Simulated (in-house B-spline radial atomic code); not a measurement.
# Rf³³⁺: excited configurations in jj coupling

How much energy does it take to promote electrons of Rf³³⁺ to other shells? Each configuration is solved by itself and compared with the reference.

The numbers are computed with in-house B-spline radial atomic code version 1 (Dirac-Hartree-Fock, average of configuration, Fermi nucleus, basis-set limit), except any that are marked as measured or tabulated.

## 1. Starting point

```
element       : rutherfordium (Z = 104)
charge        : +33
electrons     : 71
configuration : 1s2 2s2 2p6 3s2 3p6 3d10 4s2 4p6 4d10 4f14 5s2 5p6 5d-3
Hamiltonian   : Dirac-Coulomb
nucleus       : Fermi, rms radius 5.953 fm
```

In configurations, a minus sign after the shell means j = l − 1/2 and a plus sign j = l + 1/2; the count of electrons follows.

The run's settings:

```ini
Z = 104
electrons = 71.0
configuration = 1s2 2s2 2p6 3s2 3p6 3d10 4s2 4p6 4d10 4f14 5s2 5p6 5d-3
hamiltonian = dirac
method = hf
spin_polarised = False
nucleus = fermi
rms_radius = 5.953235317554127
mass_number = 267
atomic_mass = 267.121787
speed_of_light = 137.035999084
```

The reference is known from an earlier run: -38212.357221 hartree in all. Up to eight levels, counted from the top:

```tsv
orbital	occupation	energy (eV)	<r> (bohr)
4d3/2	4	-2248.19	0.2862
4d5/2	6	-2159.30	0.2969
4f5/2	6	-1720.80	0.2763
4f7/2	8	-1695.29	0.2811
5s1/2	2	-1474.24	0.5030
5p1/2	2	-1378.31	0.5108
5p3/2	4	-1216.39	0.5695
5d3/2	3	-1075.44	0.5877
```

## 2. Configuration 1s2 2s2 2p6 3s2 3p6 3d10 4s2 4p6 4d-3 4d+6 4f14 5s2 5p6 5d-3 7s1

The settings differ from step 1 so:

```diff
@@ -2,3 +2,3 @@
 electrons = 71.0
-configuration = 1s2 2s2 2p6 3s2 3p6 3d10 4s2 4p6 4d10 4f14 5s2 5p6 5d-3
+configuration = 1s2 2s2 2p6 3s2 3p6 3d10 4s2 4p6 4d-3 4d+6 4f14 5s2 5p6 5d-3 7s1
 hamiltonian = dirac
```

The program writes no log. Results of the run, from its result record (rounded, main fields):

```text
{
  "status": "converged",
  "iterations": 19,
  "energy [hartree]": {"total": -38149.9368758, "kinetic": 50742.6164126, "nuclear": -99381.5807123, "coulomb": 11026.3439082, "exact_exchange": -537.316484283},
  "breit [hartree]": {"gaunt": 66.041, "retardation": -6.808734, "frequency_dependence": -1.821238},
  "qed [hartree]": {"self_energy": 59.30095, "uehling": -18.24982, "wichmann_kroll": 1.096788},
  "recoil [hartree]": 0.04158529,
  "total_with_corrections [hartree]": -38050.3363404,
  "orbitals [hartree, bohr; first row names the columns]": [
    ["name", "occ", "eps", "<r>"],
    ["1s1/2", 2.0, -5849.1302, 0.011245],
    ["2s1/2", 2.0, -1187.71, 0.046232],
    ["2p1/2", 2.0, -1151.2373, 0.036676],
    ["2p3/2", 4.0, -886.68756, 0.048643],
    ["3s1/2", 2.0, -343.68336, 0.12115],
    ["3p1/2", 2.0, -326.88424, 0.11292],
    ["3p3/2", 4.0, -263.29717, 0.13408],
    ["3d3/2", 4.0, -237.59852, 0.11502],
    ["3d5/2", 6.0, -225.87355, 0.12094],
    ["4s1/2", 2.0, -122.61506, 0.25909],
    ["4p1/2", 2.0, -114.51407, 0.25534],
    ["4p3/2", 4.0, -96.58632, 0.29281],
    ["4d3/2", 3.0, -76.124431, 0.40165],
    ["4d5/2", 6.0, -81.014819, 0.29546],
    ["4f5/2", 6.0, -64.829836, 0.27426],
    ["4f7/2", 8.0, -64.033151, 0.27902],
    ["5s1/2", 2.0, -55.244208, 0.499],
    ["5p1/2", 2.0, -51.679411, 0.50655],
    ["5p3/2", 4.0, -45.615288, 0.56412],
    ["5d3/2", 3.0, -48.439861, 0.46383],
    ["7s1/2", 1.0, -20.107026, 1.2818]
  ],
  "sum_r [bohr^k]": {"-1": 956.0173, "1": 18.56942, "2": 8.650138},
  "energy_minus_base [hartree]": 62.4203455,
  "energy_minus_base_with_corrections [hartree]": 62.3407234
}
```

Wall time 1.8 s (1 thread, shared host).

energy_minus_base is the energy less that of the reference run.

## 3. Run with 1s2 2s2 2p6 3s2 3p6 3d10 4s2 4p6 4d10 4f-5 4f+8 5s2 5p6 5d-2 5d+1 5g-1

The settings differ from step 2 so:

```diff
@@ -2,3 +2,3 @@
 electrons = 71.0
-configuration = 1s2 2s2 2p6 3s2 3p6 3d10 4s2 4p6 4d-3 4d+6 4f14 5s2 5p6 5d-3 7s1
+configuration = 1s2 2s2 2p6 3s2 3p6 3d10 4s2 4p6 4d10 4f-5 4f+8 5s2 5p6 5d-2 5d+1 5g-1
 hamiltonian = dirac
```

Result record:

```text
{
  "status": "converged",
  "iterations": 9,
  "energy [hartree]": {"total": -38174.0781795, "kinetic": 50765.9656718, "nuclear": -99469.8098182, "coulomb": 11067.4735513, "exact_exchange": -537.707584405},
  "breit [hartree]": {"gaunt": 66.10773, "retardation": -6.820253, "frequency_dependence": -1.821691},
  "qed [hartree]": {"self_energy": 59.28365, "uehling": -18.24286, "wichmann_kroll": 1.096401},
  "recoil [hartree]": 0.04157789,
  "total_with_corrections [hartree]": -38074.4336192,
  "orbitals [hartree, bohr; first row names the columns]": [
    ["name", "occ", "eps", "<r>"],
    ["1s1/2", 2.0, -5848.2122, 0.011245],
    ["2s1/2", 2.0, -1186.8788, 0.046237],
    ["2p1/2", 2.0, -1150.3957, 0.03668],
    ["2p3/2", 4.0, -885.86804, 0.048651],
    ["3s1/2", 2.0, -343.13528, 0.12117],
    ["3p1/2", 2.0, -326.2993, 0.11293],
    ["3p3/2", 4.0, -262.77333, 0.13411],
    ["3d3/2", 4.0, -237.00468, 0.11491],
    ["3d5/2", 6.0, -225.34127, 0.12096],
    ["4s1/2", 2.0, -122.09315, 0.25905],
    ["4p1/2", 2.0, -114.10878, 0.25537],
    ["4p3/2", 4.0, -96.03102, 0.29272],
    ["4d3/2", 4.0, -83.55815, 0.28506],
    ["4d5/2", 6.0, -80.448186, 0.29534],
    ["4f5/2", 5.0, -64.392542, 0.27427],
    ["4f7/2", 8.0, -63.490851, 0.27879],
    ["5s1/2", 2.0, -54.682811, 0.50003],
    ["5p1/2", 2.0, -51.032305, 0.50725],
    ["5p3/2", 4.0, -45.162671, 0.56572],
    ["5d3/2", 2.0, -39.906194, 0.58314],
    ["5d5/2", 1.0, -38.892712, 0.59923],
    ["5g7/2", 1.0, -25.712627, 0.65921]
  ],
  "sum_r [bohr^k]": {"-1": 956.8655, "1": 17.98883, "2": 7.361268},
  "energy_minus_base [hartree]": 38.2790418,
  "energy_minus_base_with_corrections [hartree]": 38.2434445
}
```

Run time: 1.1 s. Hardware: 1 thread, shared host.

## 4. Run with 1s2 2s2 2p6 3s2 3p6 3d10 4s2 4p6 4d10 4f14 5s2 5p6 5d-2 9g+1

The settings differ from step 3 so:

```diff
@@ -2,3 +2,3 @@
 electrons = 71.0
-configuration = 1s2 2s2 2p6 3s2 3p6 3d10 4s2 4p6 4d10 4f-5 4f+8 5s2 5p6 5d-2 5d+1 5g-1
+configuration = 1s2 2s2 2p6 3s2 3p6 3d10 4s2 4p6 4d10 4f14 5s2 5p6 5d-2 9g+1
 hamiltonian = dirac
```

Result record:

```text
{
  "status": "converged",
  "iterations": 9,
  "energy [hartree]": {"total": -38180.4523229, "kinetic": 50770.0699712, "nuclear": -99473.5835949, "coulomb": 11064.8631784, "exact_exchange": -541.801877595},
  "breit [hartree]": {"gaunt": 66.11663, "retardation": -6.816572, "frequency_dependence": -1.820004},
  "qed [hartree]": {"self_energy": 59.27324, "uehling": -18.24144, "wichmann_kroll": 1.096315},
  "recoil [hartree]": 0.04154372,
  "total_with_corrections [hartree]": -38080.802612,
  "orbitals [hartree, bohr; first row names the columns]": [
    ["name", "occ", "eps", "<r>"],
    ["1s1/2", 2.0, -5848.156, 0.011245],
    ["2s1/2", 2.0, -1186.7405, 0.046234],
    ["2p1/2", 2.0, -1150.2882, 0.036678],
    ["2p3/2", 4.0, -885.71424, 0.048647],
    ["3s1/2", 2.0, -342.90198, 0.12119],
    ["3p1/2", 2.0, -326.10436, 0.11295],
    ["3p3/2", 4.0, -262.54129, 0.13414],
    ["3d3/2", 4.0, -236.86244, 0.11498],
    ["3d5/2", 6.0, -225.0801, 0.121],
    ["4s1/2", 2.0, -122.19744, 0.2596],
    ["4p1/2", 2.0, -114.26782, 0.25595],
    ["4p3/2", 4.0, -96.230603, 0.29361],
    ["4d3/2", 4.0, -83.864508, 0.28599],
    ["4d5/2", 6.0, -80.628805, 0.2966],
    ["4f5/2", 6.0, -64.511967, 0.27579],
    ["4f7/2", 8.0, -63.587327, 0.28061],
    ["5s1/2", 2.0, -55.241128, 0.50118],
    ["5p1/2", 2.0, -51.618068, 0.50851],
    ["5p3/2", 4.0, -45.713033, 0.56676],
    ["5d3/2", 2.0, -40.520711, 0.58405],
    ["9g9/2", 1.0, -7.5902071, 3.0555]
  ],
  "sum_r [bohr^k]": {"-1": 956.9018, "1": 20.11237, "2": 17.16227},
  "energy_minus_base [hartree]": 31.9048984,
  "energy_minus_base_with_corrections [hartree]": 31.8744517
}
```

Wall time 1.2 s (1 thread, shared host).

## 5. Configuration 1s2 2s2 2p6 3s2 3p6 3d10 4s2 4p6 4d10 4f-5 4f+8 5s2 5p6 5d-1 5d+2 9s1

The settings differ from step 4 so:

```diff
@@ -2,3 +2,3 @@
 electrons = 71.0
-configuration = 1s2 2s2 2p6 3s2 3p6 3d10 4s2 4p6 4d10 4f14 5s2 5p6 5d-2 9g+1
+configuration = 1s2 2s2 2p6 3s2 3p6 3d10 4s2 4p6 4d10 4f-5 4f+8 5s2 5p6 5d-1 5d+2 9s1
 hamiltonian = dirac
```

Result record:

```text
{
  "status": "converged",
  "iterations": 9,
  "energy [hartree]": {"total": -38158.0373123, "kinetic": 50750.6810665, "nuclear": -99364.9259295, "coulomb": 10993.1894491, "exact_exchange": -536.981898302},
  "breit [hartree]": {"gaunt": 66.10558, "retardation": -6.821606, "frequency_dependence": -1.822655},
  "qed [hartree]": {"self_energy": 59.29485, "uehling": -18.24561, "wichmann_kroll": 1.096555},
  "recoil [hartree]": 0.04156888,
  "total_with_corrections [hartree]": -38058.3886348,
  "orbitals [hartree, bohr; first row names the columns]": [
    ["name", "occ", "eps", "<r>"],
    ["1s1/2", 2.0, -5849.2497, 0.011245],
    ["2s1/2", 2.0, -1187.9334, 0.046237],
    ["2p1/2", 2.0, -1151.4269, 0.03668],
    ["2p3/2", 4.0, -886.93505, 0.048651],
    ["3s1/2", 2.0, -344.21167, 0.12117],
    ["3p1/2", 2.0, -327.36477, 0.11293],
    ["3p3/2", 4.0, -263.85546, 0.13411],
    ["3d3/2", 4.0, -238.05291, 0.11493],
    ["3d5/2", 6.0, -226.42917, 0.12096],
    ["4s1/2", 2.0, -123.19333, 0.25901],
    ["4p1/2", 2.0, -115.17958, 0.25537],
    ["4p3/2", 4.0, -97.129497, 0.29262],
    ["4d3/2", 4.0, -84.59626, 0.28495],
    ["4d5/2", 6.0, -81.561656, 0.29517],
    ["4f5/2", 5.0, -65.44426, 0.2739],
    ["4f7/2", 8.0, -64.59115, 0.27864],
    ["5s1/2", 2.0, -55.654257, 0.49865],
    ["5p1/2", 2.0, -51.85913, 0.50534],
    ["5p3/2", 4.0, -46.139394, 0.5634],
    ["5d3/2", 1.0, -40.756785, 0.58004],
    ["5d5/2", 2.0, -39.787746, 0.59578],
    ["9s1/2", 1.0, -10.622232, 2.4101]
  ],
  "sum_r [bohr^k]": {"-1": 955.8571, "1": 19.72516, "2": 13.31549},
  "energy_minus_base [hartree]": 54.319909,
  "energy_minus_base_with_corrections [hartree]": 54.288429
}
```

Wall time 1.2 s (1 thread, shared host).

## 6. Energies above the reference

| net move | configuration | energy above the reference (eV) | with Breit, QED, recoil (eV) | largest <r> (bohr) |
| --- | --- | --- | --- | --- |
| 5d3/2 → 9g9/2 | 1s2 2s2 2p6 3s2 3p6 3d10 4s2 4p6 4d10 4f14 5s2 5p6 5d-2 9g+1 | 868.18 | 867.35 | 3.06 |
| 4f5/2, 5d3/2 → 5d5/2, 5g7/2 | 1s2 2s2 2p6 3s2 3p6 3d10 4s2 4p6 4d10 4f-5 4f+8 5s2 5p6 5d-2 5d+1 5g-1 | 1041.63 | 1040.66 | 0.659 |
| 4f5/2, 2×5d3/2 → 2×5d5/2, 9s | 1s2 2s2 2p6 3s2 3p6 3d10 4s2 4p6 4d10 4f-5 4f+8 5s2 5p6 5d-1 5d+2 9s1 | 1478.12 | 1477.26 | 2.41 |
| 4d3/2 → 7s | 1s2 2s2 2p6 3s2 3p6 3d10 4s2 4p6 4d-3 4d+6 4f14 5s2 5p6 5d-3 7s1 | 1698.54 | 1696.38 | 1.28 |

**Reading.** At the bottom stands 5d3/2 → 9g9/2 (868.18 eV), at the top 4d3/2 → 7s (1698.54 eV). Koopmans' estimate of the ionisation threshold is 1075.44 eV; 2 configurations exceed it by over 2 % and could autoionise. Two partly filled shells share a symmetry and can mix in the average, which may lower the energy, for: 4d3/2 → 7s. These are averages over configurations, without correlation, not spectroscopic levels.
